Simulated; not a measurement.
# Two self-consistent states of MnF2

An SCF can end in more than one state. Here MnF2, a known structure type filled with other elements, at an estimated volume, is run from each state found earlier: which lies lowest, and what else changes?

All numbers below are computed with an electronic-structure code (DFT, PBE0, plane waves, PAW).

### 1 The structure

It takes space group P4_2/mnm (No. 136, tetragonal). Conventional cell: a = 4.787 Å, b = 4.787 Å, c = 3.244 Å, α = 90.00°, β = 90.00°, γ = 90.00°. Around Mn (site symmetry mmm) lie 6 F at 2.05 to 2.10 Å. F (site symmetry m2m) has 3 Mn at 2.05 to 2.10 Å as nearest neighbours.

Its coordinates follow in the input file.

The states: A, Mn1 down, Mn2 up (collinear spin); B, Mn1 up, Mn2 up (collinear spin).

### 2 State A: the run

File input.yaml:

```yaml
crystal:
  lattice:
    - [4.786766, 0.0, 0.0]
    - [0.0, 4.786766, 0.0]
    - [0.0, 0.0, 3.243888]
  atoms:
    - { symbol: Mn, position: [0.0, 0.0, 0.0], spin: -4.21 }
    - { symbol: Mn, position: [0.5, 0.5, 0.5], spin: 4.21 }
    - { symbol: F, position: [0.30346, 0.30346, 0.0] }
    - { symbol: F, position: [0.19654, 0.80346, 0.5] }
    - { symbol: F, position: [0.69654, 0.69654, 0.0] }
    - { symbol: F, position: [0.80346, 0.19654, 0.5] }
kpoints:
  mp_grid: { grid: [2, 2, 3], shift: [0, 0, 0] }
magnetization:
  spin_polarized: true
scf:
  occupations: { method: gaussian, width: 0.0167 }
  lower_state_search: full
hamiltonian:
  pseudopotentials: { kind: paw }
  xc: pbe0
basis:
  ecutwfc: 420
  fft_grid_basis: typed
output:
  forces: true
  stress: true
  eigenvalues: true
  bader: true
  populations: true
  elf: true
  write_potential: true
  volumetric_format: npy
  dos:
    e_range: [-12, 8]
    de: 0.05
    projected: { site_lists: { F: [F], Mn: [Mn] } }
    method: { smearing: { sigma: 0.1, scheme: gaussian } }
```

### 4 Run from state B

Changes to input.yaml since step 2:

```diff
@@ -6,4 +6,4 @@
   atoms:
-    - { symbol: Mn, position: [0.0, 0.0, 0.0], spin: -4.21 }
-    - { symbol: Mn, position: [0.5, 0.5, 0.5], spin: 4.21 }
+    - { symbol: Mn, position: [0.0, 0.0, 0.0], spin: 4.22 }
+    - { symbol: Mn, position: [0.5, 0.5, 0.5], spin: 4.22 }
     - { symbol: F, position: [0.30346, 0.30346, 0.0] }
@@ -18,3 +18,2 @@
   occupations: { method: gaussian, width: 0.0167 }
-  lower_state_search: full
 hamiltonian:
```

(Steps that only read results are left out.)

**Question.** What will these runs give? Wanted: for each run, free energy; largest site moment; size of the net moment; gap; pressure; largest force.

As calculated:

| state | free energy (meV/atom) | largest site moment (μB) | size of the net moment (μB/cell) | gap (eV) | pressure (GPa) | largest force (eV/Å) | SCF cycles |
| --- | --- | --- | --- | --- | --- | --- | --- |
| A | 0.0 | 4.21 | 0.00 | 5.57 | 7.2 | 0.00 | 26 |
| B | 10.3 | 4.22 | 10.00 | 4.31 | 7.8 | 0.04 | 28 |

What this shows: State A wins by 10.3 meV per atom over B. At the same volume their pressures differ by 0.6 GPa. Every run converged, so convergence alone does not show that a state is the lowest.

Keep in mind: hybrid functional on a coarse k mesh, so gap or metal on the mesh may not be true; the exchange threshold is loose for a stress; the SCF threshold is loose for a stress.

Time and hardware: of two timed runs behind this (inputs of 6 atoms), the shorter took 43 s of wall time and the longer 1.8 min, on 2 threads (processor not recorded). The program was a development build.
